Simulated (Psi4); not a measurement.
# SCAN/def2-TZVP (core potential, sweep point 5) run of InNH4 (SMILES [NH2][InH2])

What is the vertical electron affinity of InNH4 at SCAN/def2-TZVP (core potential, sweep point 5)? 

The calculation is run with Psi4 1.11.

4 further runs of the same task are left out: 4 set aside as unsound or not needed. Runs told in other sessions of the task aren't counted.

**1. The structure to begin with**

InNH4: 6 atoms, total charge 0, spin state singlet. SMILES: `[NH2][InH2]`. The shape is that of a PBE0-D4/def2-TZVP optimisation.

Bond lengths: N1–In2 2.007 Å, N1–H3 1.006 Å, N1–H4 1.006 Å, In2–H5 1.712 Å, In2–H6 1.712 Å. Angles: N1–In2–H5 115.0°, N1–In2–H6 115.0°, In2–N1–H3 124.3°, In2–N1–H4 124.3°, H5–In2–H6 130.0°, H3–N1–H4 111.3°.

**2. The energy at SCAN/def2-TZVP (core potential, sweep point 5)**

File calc.in:

```
memory 1600 mb

molecule m {
  N     -0.092200    -1.060500     0.036600
  In     0.095300     0.935900    -0.048300
  H     -0.598000    -1.552900     0.753400
  H      0.311900    -1.697300    -0.629300
  H      1.012500     1.520500    -1.370700
  H     -0.687400     1.790300     1.212100
  symmetry c1
}

set {
  reference rks
  puream true
  scf_type pk
  dft_radial_points 75
  dft_spherical_points 302
}

result, w = energy("scan/def2-TZVP", return_wfn=True)
print_variables()
```

Launch:

```sh
$ psi4 calc.in calc.out -n 1
```

calc.out:

```text
[...]
    !!!  WARNING: ECP capability is in beta. Please check occupations closely.  !!!
[...]
  Running in c1 symmetry.
[...]
  Nuclear repulsion =   70.741603805927312
[...]
  Multiplicity = 1
[...]
  Nalpha       = 16
  Nbeta        = 16
[...]
    Number of basis functions: 105
[...]
   @RKS iter   1:  -246.78654576408672   -6.12146e-01   1.07470e-02 ADIIS/DIIS
[...]
   @RKS iter   9:  -247.32445078292159   -4.49442e-08   6.39870e-07 DIIS
[...]
    Orbital Energies [Eh]
    ---------------------
    Doubly Occupied:
       1A    -14.115466     2A     -4.617842     3A     -3.019359
       4A     -3.006820     5A     -3.006162     6A     -0.789624
       7A     -0.701694     8A     -0.694823     9A     -0.694094
      10A     -0.692967    11A     -0.684738    12A     -0.432037
      13A     -0.406237    14A     -0.295326    15A     -0.270589
      16A     -0.216975
[...]
  @RKS Final Energy:  -247.32445078292159
   => Energetics <=
    Nuclear Repulsion Energy =             70.7416038059273120
    One-Electron Energy =                -552.9349677457305461
    Two-Electron Energy =                 260.0153469353791706
    DFT Exchange-Correlation Energy =     -25.1464337784975136
    Empirical Dispersion Energy =           0.0000000000000000
    VV10 Nonlocal Energy =                  0.0000000000000000
    Total Energy =                       -247.3244507829215877
[...]
 Multipole Moments:
 ------------------------------------------------------------------------------------
     Multipole            Electronic (a.u.)      Nuclear  (a.u.)        Total (a.u.)
 ------------------------------------------------------------------------------------
 L = 1.  Multiply by 2.5417464519 to convert [e a0] to [Debye]
 Dipole X            :          1.7563897           -1.7757233           -0.0193336
 Dipole Y            :         18.7337666          -18.9634003           -0.2296337
 Dipole Z            :         -0.7978612            0.8094175            0.0115563
 Magnitude           :                                                    0.2307357
[...]
```

Wall time 17 s (1 thread of Intel Xeon Platinum 8259CL at 2.50GHz (Skylake/Cascade Lake), shared host); peak memory 0.65 GiB.

**3. The doublet anion, same level**

File h4inn.inp:

```
memory 1.6 GB

molecule {
  -1 2
  N     -0.092200    -1.060500     0.036600
  In     0.095300     0.935900    -0.048300
  H     -0.598000    -1.552900     0.753400
  H      0.311900    -1.697300    -0.629300
  H      1.012500     1.520500    -1.370700
  H     -0.687400     1.790300     1.212100
  symmetry c1
}

set basis def2-TZVP
set reference uks
set puream true
set scf_type pk
set dft_radial_points 75
set dft_spherical_points 302
set maxiter 100

result, w = energy("scan", return_wfn=True)
```

Launch:

```sh
$ psi4 h4inn.inp h4inn.out -n 1
```

h4inn.out:

```text
[...]
    !!!  WARNING: ECP capability is in beta. Please check occupations closely.  !!!
[...]
  Running in c1 symmetry.
[...]
  Nuclear repulsion =   70.741603805927312
[...]
  Multiplicity = 2
[...]
  Nalpha       = 17
  Nbeta        = 16
[...]
    Number of basis functions: 105
[...]
   @UKS iter   1:  -246.61941809562435   -4.45018e-01   1.15639e-02 ADIIS/DIIS
[...]
   @UKS iter  11:  -247.31251466207101   -1.25253e-08   6.59582e-07 DIIS
[...]
   @S^2 Observed:                7.546528282E-01
[...]
    Orbital Energies [Eh]
    ---------------------
    Alpha Occupied:
       1A    -13.928759     2A     -4.409921     3A     -2.806444
       4A     -2.801338     5A     -2.800593     6A     -0.608377
       7A     -0.493581     8A     -0.489903     9A     -0.485814
      10A     -0.485090    11A     -0.483229    12A     -0.257378
      13A     -0.217768    14A     -0.109883    15A     -0.084877
      16A     -0.040705    17A      0.084786
    Alpha Virtual:
      18A      0.136550    19A      0.168645    20A      0.173666
      21A      0.206064    22A      0.223633    23A      0.270097
      24A      0.276911    25A      0.280642    26A      0.310385
[...]
  @UKS Final Energy:  -247.31251466207101
   => Energetics <=
    Nuclear Repulsion Energy =             70.7416038059273120
    One-Electron Energy =                -559.2108728126898995
    Two-Electron Energy =                 266.4694191550682945
    DFT Exchange-Correlation Energy =     -25.3126648103767167
    Empirical Dispersion Energy =           0.0000000000000000
    VV10 Nonlocal Energy =                  0.0000000000000000
    Total Energy =                       -247.3125146620710098
  UHF NO Occupations:
  HONO-2 :   15  A 1.9996041
  HONO-1 :   16  A 1.9984229
[...]
 Multipole Moments:
 ------------------------------------------------------------------------------------
     Multipole            Electronic (a.u.)      Nuclear  (a.u.)        Total (a.u.)
 ------------------------------------------------------------------------------------
 L = 1.  Multiply by 2.5417464519 to convert [e a0] to [Debye]
 Dipole X            :          1.7139774           -1.7757233           -0.0617459
 Dipole Y            :         18.2913987          -18.9634003           -0.6720017
 Dipole Z            :         -0.7795893            0.8094175            0.0298282
 Magnitude           :                                                    0.6754913
[...]
```

Run time: 27 s. Hardware: 1 thread of Intel Xeon Platinum 8259CL at 2.50GHz (Skylake/Cascade Lake), shared host; peak memory 0.66 GiB.

**4. Results**

Level: SCAN/def2-TZVP (core potential, sweep point 5).

| quantity | value |
| --- | --- |
| singlet InNH4: total energy | -247.32445 Eh |
| singlet InNH4: dipole moment | 0.59 D |
| singlet InNH4: HOMO energy | -5.90 eV |
| singlet InNH4: LUMO energy | -1.51 eV |
| singlet InNH4: HOMO–LUMO gap | 4.40 eV |
| doublet anion: total energy | -247.31251 Eh |
| doublet anion: HOMO energy (highest over α and β) | 2.31 eV |
| doublet anion: LUMO energy (lowest over α and β) | 3.58 eV |
| doublet anion: ⟨S²⟩ | 0.755 |
| vertical electron affinity (to the doublet anion) | -0.325 eV |

The anion lies 0.32 eV (31.3 kJ/mol) above the neutral: the electron isn't bound at this level, and such a value depends on the basis. Without diffuse functions anions come out too high. The HOMO (doublet anion) lies at positive energy, 2.31 eV, from the functional's self-interaction, a short basis or an electron that isn't bound; only total energies against the neutral tell.
